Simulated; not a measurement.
# Al, 32 atoms: molecular dynamics on CPU cores

Aim: a few steps of dynamics of Al in a cell of 32 atoms, and what it costs in time.

All numbers below are computed with an electronic-structure code early development (run time, molecular dynamics, PBE, PAW).

### 1 The system as given

It holds 32 Al; a = 8.100 Å, b = 8.100 Å, c = 8.100 Å, α = 90.00°, β = 90.00°, γ = 90.00°; 16.61 Å³ an atom; space group Fm-3m.

### 2 The run

input.yaml

```yaml
crystal:
  lattice:
    - [8.1, 0, 0]
    - [0, 8.1, 0]
    - [0, 0, 8.1]
  atoms:
    - { symbol: Al, position: [0.0, 0.0, 0.0] }
    - { symbol: Al, position: [0.0, 0.25, 0.25] }
    - { symbol: Al, position: [0.25, 0.0, 0.25] }
    - { symbol: Al, position: [0.25, 0.25, 0.0] }
    - { symbol: Al, position: [0.0, 0.0, 0.5] }
    - { symbol: Al, position: [0.0, 0.25, 0.75] }
    - { symbol: Al, position: [0.25, 0.0, 0.75] }
    - { symbol: Al, position: [0.25, 0.25, 0.5] }
    - { symbol: Al, position: [0.0, 0.5, 0.0] }
    - { symbol: Al, position: [0.0, 0.75, 0.25] }
    - { symbol: Al, position: [0.25, 0.5, 0.25] }
    - { symbol: Al, position: [0.25, 0.75, 0.0] }
    - { symbol: Al, position: [0.0, 0.5, 0.5] }
    - { symbol: Al, position: [0.0, 0.75, 0.75] }
    - { symbol: Al, position: [0.25, 0.5, 0.75] }
    - { symbol: Al, position: [0.25, 0.75, 0.5] }
    - { symbol: Al, position: [0.5, 0.0, 0.0] }
    - { symbol: Al, position: [0.5, 0.25, 0.25] }
    - { symbol: Al, position: [0.75, 0.0, 0.25] }
    - { symbol: Al, position: [0.75, 0.25, 0.0] }
    - { symbol: Al, position: [0.5, 0.0, 0.5] }
    - { symbol: Al, position: [0.5, 0.25, 0.75] }
    - { symbol: Al, position: [0.75, 0.0, 0.75] }
    - { symbol: Al, position: [0.75, 0.25, 0.5] }
    - { symbol: Al, position: [0.5, 0.5, 0.0] }
    - { symbol: Al, position: [0.5, 0.75, 0.25] }
    - { symbol: Al, position: [0.75, 0.5, 0.25] }
    - { symbol: Al, position: [0.75, 0.75, 0.0] }
    - { symbol: Al, position: [0.5, 0.5, 0.5] }
    - { symbol: Al, position: [0.5, 0.75, 0.75] }
    - { symbol: Al, position: [0.75, 0.5, 0.75] }
    - { symbol: Al, position: [0.75, 0.75, 0.5] }
kpoints:
  mp_grid: { grid: [2, 2, 2] }
hamiltonian:
  xc: pbe
  pseudopotentials: { kind: paw, source: jth }
magnetization:
  spin_polarized: false
scf:
  occupations: { method: fermi_dirac, width: "0.1 eV" }
output:
  forces: true
  stress: false
md:
  ensemble: nvt_langevin
  temperature: 600
  timestep: 2.0
  n_steps: 12
  seed: 7
  initial_velocities: maxwell_boltzmann
```

On the command line:

```bash
dft run input --backend cpu --threads 16 --events-out ev
```

The run wrote its events to ev, one JSON record a line, each with the seconds since the start. This is an excerpt: events on set-up of hardware, phases and memory, routine notices, empty fields, the tables of k points, levels and occupations and some bookkeeping fields are left out, and numbers are rounded. Long arrays show their count and first entries.

ev:

```text
{"event":"deck_notice","wall_s":0.054,"data":{"kind":"symmetry_auto_disabled","severity":"warning","detail":"md: disabling space-group detection — thermal motion breaks the input geometry's symmetry, so the full k-mesh is solved, and no spatial operation symmetrises the density"}}
[... left out: 1 deck_notice ...]
{"event":"step_started","wall_s":0.054,"data":{"kind":"md"}}
{"event":"scf_started","wall_s":0.092,"data":{"index":0,"role":"production"}}
{"event":"setup","wall_s":0.148,"data":{"n_atoms":32,"n_el":96.0,"n_k":8,"n_k_mesh":8,"folded_by_time_reversal":false,"n_antiunitary_ops":0,"initial_density":"atomic_superposition","n_pw_gamma":16375,"n_alloc":8,"k_batch":1,"species":[{"symbol":"Al","nonlocal_form":{"tabulated_projectors":{"radial_projectors":[{"l":0,"count":2},{"l":1,"count":2}]}}}],"paw_one_centre_angular_grids":[{"symbol":"Al","lebedev_points":302}],"projector_cells":{"n_cells":8,"n_pools":1,"resident_cells":8,"residency":"resident"},"max_iter":100,"dr2_threshold_ev":3.2e-08,"energy_gate_ev":0.0001,"density_gate_e_per_ang3":0.0001,"memory":{"phase":"scf loop","residency_gib":4.350764,"carriers":[{"label":"plane-wave basis","size_gib":0.01698,"class":"derived"},{"label":"ion tables","size_gib":0.08548,"class":"derived"},{"label":"hartree kernel","size_gib":0.001953,"class":"deriv [...]
{"event":"scf_iter","wall_s":0.812,"data":{"iter":1,"output_side_evaluated":false,"harris_foulkes_ev":-17198.801413,"e_count_term_ev":0.0,"delta":0.02164,"dr2_ev":2.391712,"dr2_onsite_ev":0.344188,"dr2_onsite_gated":true,"dr2_pauli_tau_gated":false,"ethr_ev":0.002516,"mixer_reset":false,"diag":{"n_sweeps_mean":2.0,"n_hpsi":4593,"n_hpsi_hi":24,"max_res_ev":0.32664,"ethr_eff_ev":0.02516,"notcnv":0,"deferred":0,"dependent":0,"truncated":0,"double_width_solves":0,"n_k_pools":1,"n_density_pools":1,"spin_down_copied":false},"msr1":{"sigma":0.5,"beta_p":1.0},"discarded_pass":{"ethr_ev":0.1,"density_residual_energy_ev":2.414907}}}
{"event":"scf_iter","wall_s":1.007,"data":{"iter":2,"output_side_evaluated":false,"harris_foulkes_ev":-17198.569481,"e_count_term_ev":0.0,"abs_delta_harris_foulkes_plus_count_term_ev":0.231932,"delta":0.0138,"dr2_ev":1.002524,"dr2_onsite_ev":0.08511,"dr2_onsite_gated":true,"dr2_pauli_tau_gated":false,"band_drift_ev":0.01889,"ethr_ev":0.002491,"mixer_reset":false,"diag":{"n_sweeps_mean":1.75,"n_hpsi":1458,"n_hpsi_hi":0,"max_res_ev":0.09984,"ethr_eff_ev":0.002491,"notcnv":0,"deferred":0,"dependent":0,"truncated":0,"double_width_solves":0,"n_k_pools":1,"n_density_pools":1,"spin_down_copied":false},"realised_step":{"norm":9632.936604,"residual_ratio":0.630508},"msr1":{"solve":{"alpha":1.039117,"effective_rank":1.0,"pred_reduction":0.22954,"tr_active":false,"ritz":{"n_memories":1,"values":[{"re":1.036292,"im":0.0,"residual":0.0541,"roundoff_amplificatio [...]
{"event":"scf_iter","wall_s":1.206,"data":{"iter":3,"output_side_evaluated":false,"harris_foulkes_ev":-17198.318678,"e_count_term_ev":0.0,"abs_delta_harris_foulkes_plus_count_term_ev":0.250803,"delta":0.001019,"dr2_ev":0.00495,"dr2_onsite_ev":0.002817,"dr2_onsite_gated":true,"dr2_pauli_tau_gated":false,"band_drift_ev":0.02404,"ethr_ev":0.001044,"mixer_reset":false,"diag":{"n_sweeps_mean":1.0,"n_hpsi":1536,"n_hpsi_hi":0,"max_res_ev":0.04358,"ethr_eff_ev":0.001044,"notcnv":0,"deferred":0,"dependent":0,"truncated":0,"double_width_solves":0,"n_k_pools":1,"n_density_pools":1,"spin_down_copied":false},"realised_step":{"norm":15493.501395,"residual_ratio":0.08451},"period2_ratio":1.874654,"msr1":{"solve":{"alpha":1.04311,"effective_rank":0.978425,"pred_reduction":0.395212,"tr_active":false,"ritz":{"n_memories":2,"values":[{"re":0.978061,"im":0.0,"residual [...]
[... 13 lines left out ...]
{"event":"md_step","wall_s":8.697,"data":{"step":2,"time_fs":4.0,"lagrangian_ev":-17198.251566,"lagrangian_sigma0_ev":-17197.924369,"e_kin_ev":2.468675,"temperature_k":596.828743,"n_scf":5,"n_hpsi":13209,"n_hpsi_bands":0,"positions_ang":[[0.01998,0.01173,-0.008023],[-0.002052,2.019815,2.040321],[2.033803,-0.009344,2.024639],[2.045003,1.999863,0.01144],[0.004655,0.01558,4.031619],[0.001966,2.026872,6.09023],[2.018002,0.01568,6.111056],[2.00831,2.066313,4.019951],[-0.01335,4.031839,0.006023],[-0.02049,6.105707,2.002025],[2.032985,4.061847,2.054577],[1.991273,6.077839,-0.01392],[0.01915,4.03691,4.054025],[-0.01288,6.086287,6.094505],[2.035721,4.026126,6.060931],[2.043492,6.089115,4.061479],[4.039681,0.01433,0.002812],[4.062194,2.004068,2.040059],[6.102684,0.02958,2.024087],[6.098754,1.995356,-0.0144],[4.050133,0.01271,4.048062],[4.043699,2.025723,6.10 [...]
[... left out: 9 density_extrapolation, 9 scf_started, 9 setup, 39 scf_iter, 9 scf_done, 8 md_step ...]
{"event":"md_step","wall_s":29.459,"data":{"step":11,"time_fs":22.0,"lagrangian_ev":-17196.853506,"lagrangian_sigma0_ev":-17196.574659,"e_kin_ev":1.328594,"temperature_k":321.202021,"n_scf":4,"n_hpsi":10099,"n_hpsi_bands":0,"positions_ang":[[0.06778,0.04124,-0.01917],[0.009875,2.022335,2.11536],[2.080676,-0.0477,2.04081],[2.122013,1.918713,0.125004],[0.07692,0.07539,3.92809],[-0.01736,2.059809,6.157459],[1.976676,0.0843,6.227253],[1.975076,2.21367,3.939016],[-0.04414,3.998908,0.08743],[-0.125418,6.238794,1.935274],[2.026013,4.120684,2.144833],[1.896673,6.050135,-0.04233],[0.0304,3.956038,4.099988],[-0.01368,6.121229,6.19737],[2.104808,3.93372,6.020711],[2.082149,6.122125,4.098128],[3.990862,0.08918,0.03967],[4.116301,1.937733,2.124335],[6.232234,0.159829,1.983244],[6.170777,1.914958,-0.04748],[4.074597,0.06558,3.98866],[4.030396,2.013998,6.232451], [...]
{"event":"density_extrapolation","wall_s":29.475,"data":{"scheme":"transplant","delta_rho_rms_e_ang3":0.02122,"sad_shift_rms_e_ang3":0.001316,"n_densities":4,"n_orbital_sets":3}}
{"event":"scf_started","wall_s":29.476,"data":{"index":12,"role":"production"}}
[... left out: 1 setup, 5 scf_iter ...]
{"event":"scf_done","wall_s":31.846,"data":{"n_iterations":5,"n_hpsi":12970,"n_hpsi_bands":0,"free_energy_ev":-17196.694061,"lagrangian_ev":-17196.694061,"components":{"e_band":329.736829,"e_kinetic":723.046506,"e_local":130.623601,"e_nonlocal":497.075719,"e_hartree":12.277791,"e_xc":-932.820111,"e_vxc":-960.881387,"e_exx":0.0,"e_hubbard":0.0,"e_vhub":0.0,"e_paw":-15292.247629,"e_vpaw":-84.683473,"e_augmentation_tail":0.0002023,"e_vtau":0.0,"e_constraint_dc":0.0,"e_ewald":-2334.097442,"e_disp":0.0,"e_smearing":-0.552698,"e_veff_alias":0.0,"e_penalty":0.0},"n_electrons":96.0,"fermi_energy_ev":7.556301,"magnetization_mub":0.0,"absolute_magnetization_mub":0.0,"n_hpsi_outside_levels":146,"missing_band_search":"none_missing","greatest_one_centre_occupation":{"electrons":0.205996,"limit":2.0,"site":7,"element":"Al","l":0},"post_processed":false,"stopped_ [...]
{"event":"md_step","wall_s":31.853,"data":{"step":12,"time_fs":24.0,"lagrangian_ev":-17196.694061,"lagrangian_sigma0_ev":-17196.417712,"e_kin_ev":1.142355,"temperature_k":276.176633,"n_scf":5,"n_hpsi":12970,"n_hpsi_bands":0,"positions_ang":[[0.07236,0.04491,-0.01728],[0.01505,2.025616,2.122296],[2.085517,-0.049,2.043257],[2.125316,1.914146,0.13907],[0.08989,0.08103,3.922415],[-0.02027,2.063645,6.163486],[1.967923,0.08923,6.232701],[1.97507,2.224892,3.941719],[-0.04324,4.000497,0.09723],[-0.130119,6.242533,1.933727],[2.02789,4.125549,2.145021],[1.888773,6.044492,-0.03661],[0.02484,3.944735,4.104549],[-0.01455,6.12421,6.209646],[2.111795,3.924691,6.020105],[2.085124,6.123271,4.097865],[3.990768,0.09359,0.04681],[4.119872,1.928009,2.134046],[6.243906,0.170225,1.978584],[6.177451,1.913892,-0.04884],[4.078942,0.07179,3.981173],[4.030884,2.008729,6.24086 [...]
{"event":"nscf","wall_s":31.905,"data":{"n_k":8,"n_bands":80,"n_guard_bands":0,"n_alloc":8,"k_batch":1}}
{"event":"finished","wall_s":32.977,"data":{"n_pw":16375,"n_kpoints":8,"n_symmetry_ops":1,"n_electrons":96.0,"fermi_energy_ev":7.556301,"magnetization_mub":0.0,"absolute_magnetization_mub":0.0,"n_hpsi_outside_levels":146,"missing_band_search":"none_missing","greatest_one_centre_occupation":{"electrons":0.205996,"limit":2.0,"site":7,"element":"Al","l":0},"n_iterations":5,"n_hpsi":16649,"n_hpsi_bands":3679,"eigensolver":"davidson","preconditioner":"Kerker","mixing_algorithm":"MSR1","scf_correction_max_component_ev_ang":0.0001508,"dielectric_reading":{"why":"too_few_readings"},"following":{"outcome":"not_followed","why":"close_not_read"},"diagonalisation_after_scf":{"follows":"walk","state":"no_fault_found","n_hpsi":3679,"n_levels_added":0,"n_k_points_not_settled":0},"reached_outside_group":false,"stability_unexamined":"too_few_readings","closed_by":" [...]
{"event":"step_finished","wall_s":32.990,"data":{"kind":"md"}}
```

It took 33 s on 16 threads of Arm Neoverse V2 (Grace), shared host; peak memory 2.9 GiB. 

### 3 Derived from the events

Residual in the first SCF:

(pass, log10 dr2): (1, 0.4), (2, 0.0), (3, -2.3), (4, -4.5), (5, -5.6), (6, -7.4), (7, -8.8)

Where the time went, from the events:

| stage | seconds | share (%) |
| --- | --- | --- |
| start-up | 0.092 | 0 |
| first SCF | 2.8 | 9 |
| all after it | 30 | 91 |

Steps of the run:

| time (fs) | T (K) | potential (meV/atom) | SCF passes |
| --- | --- | --- | --- |
| 0.0 | 581 | 0.0 | 7 |
| 2.0 | 576 | 0.5 | 5 |
| 4.0 | 597 | 2.0 | 5 |
| 6.0 | 567 | 4.3 | 5 |
| 8.0 | 579 | 7.7 | 5 |
| 10.0 | 549 | 11.9 | 4 |
| 12.0 | 532 | 16.8 | 4 |
| 14.0 | 510 | 22.4 | 4 |
| 16.0 | 456 | 28.4 | 4 |
| 18.0 | 383 | 34.3 | 4 |
| 20.0 | 347 | 40.0 | 5 |
| 22.0 | 321 | 45.6 | 4 |
| 24.0 | 276 | 50.6 | 5 |

### 4 Summary of results

```
                      quantity                                                      value
time per pass of the first SCF                                                      0.4 s
                   free energy                         -17196.6941 eV (-537.3967 eV/atom)
          electrons solved for                                                         96
             SCF passes in all                                                         61
                 largest force                                                 1.572 eV/Å
                         steps                                              12 of 2.00 fs
   temperature, first and last                                                 581, 276 K
          time a step (median)                                                      2.4 s
                     wall time  33 s (16 threads of Arm Neoverse V2 (Grace), shared host)
```

Of the time up to the last event, 91 % went to the work after the first SCF. At 2.4 s a step, one picosecond costs about 20 min on this hardware. 24 fs are too few for averages.
